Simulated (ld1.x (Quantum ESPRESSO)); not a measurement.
# How the radius of the f waves shapes a TM potential for Pd

Aim: generate and test one potential in full, then change the radius of the f waves and see what happens to hardness, ghosts and transferability.

Program: ld1.x (Quantum ESPRESSO) 7.5. Reference atom: PBE, scalar-relativistic, spherical and spin-unpolarised. All values are calculated.

4 further runs of the same task are left out: 1 that didn't finish, 3 set aside as unsound or not needed.

### Step 1. Starting point

The settings as typed:

- element: palladium (Pd, Z = 46)
- type: norm-conserving Troullier–Martins (Kleinman–Bylander form)
- frozen core: [Ar] 3d10
- valence charge: 18
- reference configuration: 4s2 4p6 4d10 5s0 5p0
- partial waves: 4s (bound): rc 1.30 bohr; 4p (bound): rc 1.55 bohr; 4d (bound): rc 1.15 bohr; 4f channel at 0.05 Ry: rc 1.76 bohr
- local potential: all-electron potential smoothed inside 0.90 bohr (lloc = -1)
- core correction: not asked for

The outer shells as boxes (Hund's rule for the drawing; the calculation is spin-unpolarised):

```
[Ar] core
3d [↑↓][↑↓][↑↓][↑↓][↑↓]
4s [↑↓]
4p [↑↓][↑↓][↑↓]
4d [↑↓][↑↓][↑↓][↑↓][↑↓]
5s [  ]
5p [  ][  ][  ]
```

An earlier all-electron run gives the scale for the radii.

All-electron outer shells of the reference configuration (PBE, scalar-relativistic, ld1.x):

```tsv
shell	level (eV)	outermost node (bohr)	outermost maximum (bohr)
3p	-516.07	0.15	0.34
3d	-325.51	–	0.28
4s	-85.33	0.45	0.85
4p	-51.20	0.46	0.91
4d	-4.05	0.45	1.10
5s	-3.32	1.15	2.67
5p	-0.31	1.32	4.52
```

### Step 2. The first potential

File Pd.in:

```
 &input
   title='Pd', zed=46., rel=1, dft='PBE', iswitch=3,
   config='[Kr] 4d10 4f-2 5s0 5p0',
   nld=4, rlderiv=1.90, eminld=-8.0, emaxld=5.0, deld=0.04
 /
 &inputp
   pseudotype=2, tm=.true., lloc=-1, rcloc=0.90,
   nlcc=.false.,
   file_pseudopw='Pd.UPF', file_wfcaegen='ae.wfc', file_wfcncgen='nc.wfc', file_beta='beta', file_chi='chi'
 /
4
4S  1  0   2.00   0.00  1.30  1.30  0.0
4P  2  1   6.00   0.00  1.55  1.55  0.0
4D  3  2  10.00   0.00  1.15  1.15  0.0
4F  4  3  -2.00   0.05  1.76  1.76  0.0
 &test
   configts(1)='4s2 4p6 4d10 5s0 5p0'
 /
```

Started as:

```bash
$ ld1.x < Pd.in > Pd.out
```

What the program wrote to Pd.out (without the banner and most projector matrices):

```text
     Program LD1 v.7.5
     --------------------------- All-electron run ----------------------------

     Pd
     scalar relativistic calculation

     atomic number is 46.00
     dft =PBE   lsd =0 sic =0 latt =0  beta=0.20 tr2=1.0E-14
     Exchange-correlation= PBE
                           (   1   4   3   4   0   0   0)
     mesh =1235 r(mesh) =  99.12271 a.u. xmin = -7.00 dx = 0.01250
     1 Ry =  13.60569312 eV, c = 137.03599908

     n l     nl                  e(Ry)          e(Ha)          e(eV)
     1 0     1S 1( 2.00)     -1776.1962      -888.0981    -24166.3802
     2 0     2S 1( 2.00)      -259.3229      -129.6615     -3528.2678
     2 1     2P 1( 6.00)      -232.4914      -116.2457     -3163.2072
     3 0     3S 1( 2.00)       -46.7496       -23.3748      -636.0611
     3 1     3P 1( 6.00)       -37.9302       -18.9651      -516.0664
     4 0     4S 1( 2.00)        -6.2717        -3.1359       -85.3312
     4 1     4P 1( 6.00)        -3.7630        -1.8815       -51.1986
     3 2     3D 1(10.00)       -23.9242       -11.9621      -325.5048
     4 2     4D 1(10.00)        -0.2975        -0.1487        -4.0476
     5 0     5S 1( 0.00)        -0.2441        -0.1221        -3.3218
     5 1     5P 1( 0.00)        -0.0230        -0.0115        -0.3132

     final scf error:  7.7E-16 reached in  27 iterations

     Etot =  -10091.788518 Ry,   -5045.894259 Ha, -137305.777636 eV

     Ekin =   10467.765978 Ry,    5233.882989 Ha,  142421.211579 eV
     Encl =  -24386.667587 Ry,  -12193.333794 Ha, -331797.515482 eV
     Eh   =    4114.946448 Ry,    2057.473224 Ha,   55986.698584 eV
     Exc  =    -287.833356 Ry,    -143.916678 Ha,   -3916.172318 eV

     normalization and overlap integrals

     s(1S/1S) =  1.000000  <r> =   0.0319  <r2> =    0.0014  r(max) =   0.0207
     s(2S/2S) =  1.000000  <r> =   0.1383  <r2> =    0.0226  r(max) =   0.1175
     s(2P/2P) =  1.000000  <r> =   0.1206  <r2> =    0.0178  r(max) =   0.0938
     s(3S/3S) =  1.000000  <r> =   0.3793  <r2> =    0.1646  r(max) =   0.3401
     s(3P/3P) =  1.000000  <r> =   0.3787  <r2> =    0.1666  r(max) =   0.3358
     s(4S/4S) =  1.000000  <r> =   0.9469  <r2> =    1.0171  r(max) =   0.8469
     s(4P/4P) =  1.000000  <r> =   1.0444  <r2> =    1.2533  r(max) =   0.9129
     s(3D/3D) =  1.000000  <r> =   0.3576  <r2> =    0.1526  r(max) =   0.2819
     s(4D/4D) =  1.000000  <r> =   1.5904  <r2> =    3.2563  r(max) =   1.1012
     s(5S/5S) =  1.000000  <r> =   3.4552  <r2> =   14.0373  r(max) =   2.6748
     s(5P/5P) =  1.000000  <r> =   6.4137  <r2> =   52.0723  r(max) =   4.5216

     ------------------------ End of All-electron run ------------------------

     --------------------- Generating NC pseudopotential ---------------------

      Generating local potential from pseudized AE potential:
      Matching radius rcloc =   0.9000

      Local pseudo, rcloc= 0.902 Estimated cut-off energy=    30.62 Ry

      Wfc   4S  rcut= 1.312  Using Troullier-Martins method

      Wfc   4P  rcut= 1.563  Using Troullier-Martins method

      Wfc   4D  rcut= 1.158  Using Troullier-Martins method

      Wfc   4F  rcut= 1.771  Using Troullier-Martins method

     ------------------- End of pseudopotential generation -------------------

     [... the all-electron block is printed once more ...]


     Computing logarithmic derivative in   1.89672

       Warning: n=2, l=0 expected 1 nodes, found 2
       Setting wfc to zero for this iteration
       (This warning will only be printed once per wavefunction)

     Computing logarithmic derivative in   1.89672
     Computing the partial wave expansion
     R is outside the sphere for l=    0 j= 0.00
     R is outside the sphere for l=    1 j= 0.00
     R is outside the sphere for l=    2 j= 0.00
     R is outside the sphere for l=    3 j= 0.00

     ---------------------- Testing the pseudopotential ----------------------

     Pd
     scalar relativistic calculation

     atomic number is 46.00   valence charge is 18.00
     dft =PBE   lsd =0 sic =0 latt =0  beta=0.20 tr2=1.0E-14
     mesh =1235 r(mesh) =  99.12271 xmin = -7.00 dx = 0.01250

     n l     nl             e AE (Ry)        e PS (Ry)    De AE-PS (Ry)
     1 0     4S   1( 2.00)       -6.27173       -6.27174        0.00001
     2 1     4P   1( 6.00)       -3.76303       -3.76303        0.00000
     3 2     4D   1(10.00)       -0.29749       -0.29746       -0.00003
     2 0     5S   1( 0.00)       -0.24415       -0.24415        0.00000
     3 1     5P   1( 0.00)       -0.02302       -0.02499        0.00197

     eps = 5.1E-15  iter = 11

     Etot =  -10091.788518 Ry,   -5045.894259 Ha, -137305.777636 eV
     Etotps =  -255.860187 Ry,    -127.930093 Ha,   -3481.155187 eV

     Ekin =      92.951288 Ry,      46.475644 Ha,    1264.666697 eV
     Encl =    -598.527917 Ry,    -299.263958 Ha,   -8143.387161 eV
     Ehrt =     225.439428 Ry,     112.719714 Ha,    3067.259672 eV
     Ecxc =     -25.350252 Ry,     -12.675126 Ha,    -344.907755 eV
     Epseu=      49.627267 Ry,      24.813633 Ha,     675.213360 eV

     ---------------------- End of pseudopotential test ----------------------
```

It took 2 s on 1 thread, shared host. (Generation and the later configuration tests together.)

Partial waves on a coarse radial grid (AE all-electron, PS pseudo):

```tsv
r (bohr)	4p AE	4p PS
0.088	0.3567	0.0251
0.176	-0.2455	0.0981
0.264	-0.5947	0.2121
0.352	-0.4623	0.3562
0.440	-0.0840	0.5167
0.528	0.3317	0.6782
0.616	0.6775	0.8255
0.704	0.9192	0.9456
0.792	1.0587	1.0286
0.880	1.1138	1.0700
0.968	1.1063	1.0703
1.056	1.0572	1.0347
1.144	0.9829	0.9720
1.232	0.8957	0.8917
1.320	0.8041	0.8031
1.408	0.7137	0.7136
1.496	0.6279	0.6279
1.584	0.5486	0.5486
1.672	0.4768	0.4768
1.760	0.4126	0.4126
1.848	0.3557	0.3557
1.936	0.3058	0.3058
2.024	0.2623	0.2623
2.112	0.2245	0.2245
2.200	0.1919	0.1919
2.288	0.1637	0.1637
```

### Step 3. Testing the new file in other configurations

File Pd.test.in:

```
 &input
   title='Pd', zed=46., rel=1, dft='PBE', iswitch=2,
   config='[Kr] 4d10 4f-2 5s0 5p0'
 /
 &test
   file_pseudo='Pd.UPF', nconf=8,
   configts(1)='4s2 4p6 4d10 5s0 5p0',
   configts(2)='4s2 4p6 4d9 5s0 5p0',
   configts(3)='4s2 4p6 4d8 5s0 5p0',
   configts(4)='4s2 4p6 4d7 5s0 5p0',
   configts(5)='4s2 4p6 4d8 5s1 5p0',
   configts(6)='4s2 4p6 4d9 5s0 5p1',
   configts(7)='4s2 4p6 4d6 5s0 5p0',
   configts(8)='4s2 4p5 4d10 5s0 5p0'
 /
```

Started as:

```bash
$ ld1.x < Pd.test.in > Pd.test.out
```

Pd.test.out, the pseudopotential blocks, each with the warnings that came before it:

```text
     Warning: n=2, l=0 expected 1 nodes, found 2
     ---------------------- Testing the pseudopotential ----------------------

     Pd
     scalar relativistic calculation

     atomic number is 46.00   valence charge is 18.00
     dft =PBE   lsd =0 sic =0 latt =0  beta=0.20 tr2=1.0E-14
     mesh =1235 r(mesh) =  99.12271 xmin = -7.00 dx = 0.01250

     n l     nl             e AE (Ry)        e PS (Ry)    De AE-PS (Ry)
     1 0     4S   1( 2.00)       -6.27173       -6.27174        0.00001
     2 1     4P   1( 6.00)       -3.76303       -3.76303        0.00000
     3 2     4D   1(10.00)       -0.29749       -0.29746       -0.00003
     2 0     5S   1( 0.00)       -0.24415       -0.24415        0.00000
     3 1     5P   1( 0.00)       -0.02302       -0.02499        0.00197

     eps = 4.2E-15  iter = 11

     Etot =  -10091.788518 Ry,   -5045.894259 Ha, -137305.777636 eV
     Etotps =  -255.860187 Ry,    -127.930093 Ha,   -3481.155184 eV

     Ekin =      92.951288 Ry,      46.475644 Ha,    1264.666698 eV
     Encl =    -598.527917 Ry,    -299.263958 Ha,   -8143.387158 eV
     Ehrt =     225.439428 Ry,     112.719714 Ha,    3067.259672 eV
     Ecxc =     -25.350252 Ry,     -12.675126 Ha,    -344.907754 eV
     Epseu=      49.627267 Ry,      24.813633 Ha,     675.213359 eV

     ---------------------- End of pseudopotential test ----------------------

     ---------------------- Testing the pseudopotential ----------------------

     Pd
     [...]
     n l     nl             e AE (Ry)        e PS (Ry)    De AE-PS (Ry)
     1 0     4S   1( 2.00)       -7.10592       -7.10502       -0.00090
     2 1     4P   1( 6.00)       -4.59111       -4.59053       -0.00058
     3 2     4D   1( 9.00)       -1.07411       -1.07394       -0.00016
     2 0     5S   1( 0.00)       -0.81158       -0.81158        0.00000
     3 1     5P   1( 0.00)       -0.45944       -0.46825        0.00881  !

     eps = 4.3E-15  iter = 14

     Etot =  -10091.118567 Ry,   -5045.559283 Ha, -137296.662487 eV
     Etotps =  -255.190320 Ry,    -127.595160 Ha,   -3472.041183 eV
     dEtot_ae =       0.669951 Ry
     dEtot_ps =       0.669867 Ry,   Delta E=       0.000084 Ry

     [...]
     ---------------------- End of pseudopotential test ----------------------

     ---------------------- Testing the pseudopotential ----------------------

     Pd
     [...]
     n l     nl             e AE (Ry)        e PS (Ry)    De AE-PS (Ry)
     1 0     4S   1( 2.00)       -8.12019       -8.11778       -0.00241
     2 1     4P   1( 6.00)       -5.59285       -5.59145       -0.00140
     3 2     4D   1( 8.00)       -2.00839       -2.00780       -0.00059
     2 0     5S   1( 0.00)       -1.48819       -1.48819        0.00000
     3 1     5P   1( 0.00)       -1.03472       -1.05381        0.01909  !

     eps = 6.7E-15  iter = 28

     Etot =  -10089.588436 Ry,   -5044.794218 Ha, -137275.843995 eV
     Etotps =  -253.660441 Ry,    -126.830221 Ha,   -3451.226122 eV
     dEtot_ae =       2.200082 Ry
     dEtot_ps =       2.199745 Ry,   Delta E=       0.000337 Ry

     [...]
     ---------------------- End of pseudopotential test ----------------------

     ---------------------- Testing the pseudopotential ----------------------

     Pd
     [...]
     n l     nl             e AE (Ry)        e PS (Ry)    De AE-PS (Ry)
     1 0     4S   1( 2.00)       -9.26640       -9.26184       -0.00457
     2 1     4P   1( 6.00)       -6.72078       -6.71832       -0.00246
     3 2     4D   1( 7.00)       -3.06040       -3.05889       -0.00151
     2 0     5S   1( 0.00)       -2.24747       -2.24747        0.00000
     3 1     5P   1( 0.00)       -1.70442       -1.73906        0.03464  !

     eps = 6.1E-15  iter = 24

     Etot =  -10087.063043 Ry,   -5043.531521 Ha, -137241.484272 eV
     Etotps =  -251.135802 Ry,    -125.567901 Ha,   -3416.876660 eV
     dEtot_ae =       4.725475 Ry
     dEtot_ps =       4.724384 Ry,   Delta E=       0.001091 Ry

     [...]
     ---------------------- End of pseudopotential test ----------------------

     BEWARE! Errors in PS-KS equations
     ---------------------- Testing the pseudopotential ----------------------

     Pd
     [...]
     n l     nl             e AE (Ry)        e PS (Ry)    De AE-PS (Ry)
     1 0     4S   1( 2.00)       -7.41999       -8.11778        0.69778  !
     2 1     4P   1( 6.00)       -4.89225       -5.59145        0.69920  !
     3 2     4D   1( 8.00)       -1.32086       -2.00780        0.68695  !
     2 0     5S   1( 1.00)       -0.91525       -0.91525        0.00000
     3 1     5P   1( 0.00)       -0.53025       -0.42042       -0.10984  !

     eps = 8.0E-15  iter = 39

     Etot =  -10090.785992 Ry,   -5045.392996 Ha, -137292.137578 eV
     Etotps =  -254.575686 Ry,    -127.287843 Ha,   -3463.678666 eV
     dEtot_ae =       1.002526 Ry
     dEtot_ps =       1.284500 Ry,   Delta E=      -0.281975 Ry

     [...]
     ---------------------- End of pseudopotential test ----------------------

     ---------------------- Testing the pseudopotential ----------------------

     Pd
     [...]
     n l     nl             e AE (Ry)        e PS (Ry)    De AE-PS (Ry)
     1 0     4S   1( 2.00)       -6.65908       -6.65045       -0.00863  !
     2 1     4P   1( 6.00)       -4.14307       -4.13502       -0.00806  !
     3 2     4D   1( 9.00)       -0.62724       -0.62029       -0.00696  !
     2 0     5S   1( 0.00)       -0.41275       -0.41275        0.00000
     3 1     5P   1( 1.00)       -0.12492       -0.12637        0.00145

     eps = 4.3E-15  iter = 19

     Etot =  -10091.403492 Ry,   -5045.701746 Ha, -137300.539090 eV
     Etotps =  -255.480005 Ry,    -127.740002 Ha,   -3475.982547 eV
     dEtot_ae =       0.385026 Ry
     dEtot_ps =       0.380182 Ry,   Delta E=       0.004844 Ry

     [...]
     ---------------------- End of pseudopotential test ----------------------

     ---------------------- Testing the pseudopotential ----------------------

     Pd
     [...]
     n l     nl             e AE (Ry)        e PS (Ry)    De AE-PS (Ry)
     1 0     4S   1( 2.00)      -10.51819      -10.51087       -0.00733  !
     2 1     4P   1( 6.00)       -7.94944       -7.94580       -0.00364
     3 2     4D   1( 6.00)       -4.20893       -4.20584       -0.00309
     2 0     5S   1( 0.00)       -3.07584       -3.07584        0.00000
     3 1     5P   1( 0.00)       -2.45090       -2.50856        0.05766  !

     eps = 9.2E-15  iter = 33

     Etot =  -10083.436205 Ry,   -5041.718103 Ha, -137192.138636 eV
     Etotps =  -247.510779 Ry,    -123.755389 Ha,   -3367.555697 eV
     dEtot_ae =       8.352312 Ry
     dEtot_ps =       8.349408 Ry,   Delta E=       0.002904 Ry

     [...]
     ---------------------- End of pseudopotential test ----------------------

     ---------------------- Testing the pseudopotential ----------------------

     Pd
     [...]
     n l     nl             e AE (Ry)        e PS (Ry)    De AE-PS (Ry)
     1 0     4S   1( 2.00)       -7.21095       -7.21485        0.00390
     2 1     4P   1( 5.00)       -4.68470       -4.68800        0.00330
     3 2     4D   1(10.00)       -1.13398       -1.13338       -0.00060
     2 0     5S   1( 0.00)       -0.81976       -0.81976        0.00000
     3 1     5P   1( 0.00)       -0.46200       -0.47212        0.01013  !

     eps = 7.9E-15  iter = 31

     Etot =  -10087.586964 Ry,   -5043.793482 Ha, -137248.612590 eV
     Etotps =  -251.654517 Ry,    -125.827259 Ha,   -3423.934137 eV
     dEtot_ae =       4.201553 Ry
     dEtot_ps =       4.205669 Ry,   Delta E=      -0.004116 Ry

     [...]
     ---------------------- End of pseudopotential test ----------------------
```

1 test gave no usable energy difference (4s2 4p6 4d8 5s1 5p0).

Excitation and ionisation energies from 4s2 4p6 4d10 5s0 5p0, with the error of the potential.

```csv
valence configuration,charge,ΔE all-electron (eV),error AE − PS (meV)
4s2 4p6 4d9 5s0 5p0,+1,9.115,+1.1
4s2 4p6 4d8 5s0 5p0,+2,29.934,+4.6
4s2 4p6 4d7 5s0 5p0,+3,64.293,+15
4s2 4p6 4d9 5s0 5p1,0,5.239,+66
4s2 4p6 4d6 5s0 5p0,+4,113.639,+40
4s2 4p5 4d10 5s0 5p0,+1,57.165,-56
```

### Step 4. Logarithmic derivatives

Taken from the files of the generation run. The phase is arctan(r·u′/u) with u = r·R, unwrapped, with energies in Ry. A pole is an energy at which the radial function vanishes at the test radius. The pseudo phase is shifted by a multiple of π to meet the all-electron one at the reference energy. Levels narrower than the energy grid can be missing from the poles. The last column is the largest difference on the grid between −1 and +1 Ry.

| channel | radius (bohr) | reference (Ry) | poles AE | poles PS | window around the reference with phases within 0.05 rad (Ry) | largest difference near zero (rad) |
| --- | --- | --- | --- | --- | --- | --- |
| s | 1.90 | -6.27 | -6.04 | -7.21, -6.04 | -7.1 to 0.1 | 0.113 |
| p | 1.90 | -3.76 | -3.33 | -3.33 | below 1.1 | 0.039 |
| d | 1.90 | -0.30 | 0.94 | 0.94 | the whole range | 0.001 |
| f | 1.90 | 0.05 | none | none | below 3.0 | 0.000 |

Phases (rad) along the scan:

```tsv
E (Ry)	s AE	s PS	d AE	d PS
-8.00	1.321	4.459	1.383	1.383
-7.52	1.288	4.413	1.376	1.376
-7.04	1.207	1.241	1.369	1.369
-6.56	0.570	0.603	1.362	1.362
-6.08	-1.550	-1.549	1.353	1.353
-5.60	-1.690	-1.687	1.343	1.343
-5.12	-1.738	-1.735	1.331	1.331
-4.64	-1.769	-1.765	1.317	1.317
-4.16	-1.793	-1.789	1.300	1.299
-3.68	-1.817	-1.812	1.278	1.278
-3.20	-1.841	-1.835	1.250	1.250
-2.72	-1.868	-1.861	1.212	1.212
-2.24	-1.900	-1.891	1.154	1.154
-1.76	-1.938	-1.928	1.057	1.056
-1.28	-1.988	-1.973	0.853	0.853
-0.80	-2.055	-2.034	0.269	0.268
-0.32	-2.149	-2.117	-0.838	-0.838
0.16	-2.290	-2.239	-1.323	-1.323
0.64	-2.517	-2.431	-1.505	-1.505
1.12	-2.884	-2.740	-1.601	-1.602
1.60	-3.377	-3.194	-1.667	-1.668
2.08	-3.816	-3.667	-1.719	-1.721
2.56	-4.103	-4.005	-1.767	-1.770
3.04	-4.279	-4.215	-1.817	-1.822
3.52	-4.393	-4.347	-1.874	-1.882
4.00	-4.470	-4.437	-1.946	-1.958
4.48	-4.527	-4.500	-2.045	-2.067
4.96	-4.570	-4.548	-2.194	-2.237
```

### Step 5. Plane-wave convergence, by spherical Bessel functions

This step uses the generator's waves and projectors in a separate script. Basis: spherical Bessel functions vanishing at 20 bohr, q² up to the cutoff; potential fixed at the reference.

All-electron valence levels (Ry): 4s -6.2717, 5s -0.2442, 4p -3.7630, 5p -0.0230, 4d -0.2975. The lowest levels of each channel (Ry) by cutoff; the last column sums, over occupied levels, occupation times the distance from the level at 400 Ry. A positive value at high cutoff is not a bound level.

```tsv
cutoff (Ry)	s #1	s #2	s #3	p #1	p #2	d #1	f #1	Σ f·Δε (mRy)
8	-5.9446	-0.2333	0.0229	-2.1861	0.0027	0.0650	0.1140	13740.0
21	-6.1153	-0.3110	0.0152	-3.6675	-0.0203	-0.0236	0.1140	3624.9
40	-6.2445	-0.3978	0.0038	-3.7616	-0.0241	-0.2578	0.1140	459.9
70	-6.2747	-4.7693	-0.2234	-3.7630	-0.0243	-0.2964	0.1140	16.4
100	-6.7497	-6.2705	-0.2298	-3.7630	-0.0245	-0.2974	0.1140	2.9
110	-6.9642	-6.2711	-0.2305	-3.7630	-0.0245	-0.2974	0.1140	1.6
160	-7.2170	-6.2716	-0.2318	-3.7630	-0.0245	-0.2974	0.1140	0.4
200	-7.2298	-6.2717	-0.2319	-3.7630	-0.0245	-0.2975	0.1140	0.0
400	-7.2322	-6.2717	-0.2319	-3.7630	-0.0245	-0.2975	0.1140	0.0
```

The sum stays within 10 mRy from 100 Ry and within 1 mRy from 160 Ry. The sum leaves out empty levels, which can need more. Ghost test: ghost state, bound below the all-electron valence or empty levels of the same l: s at -98.4 eV.

(Continued in part 2 of 2.)
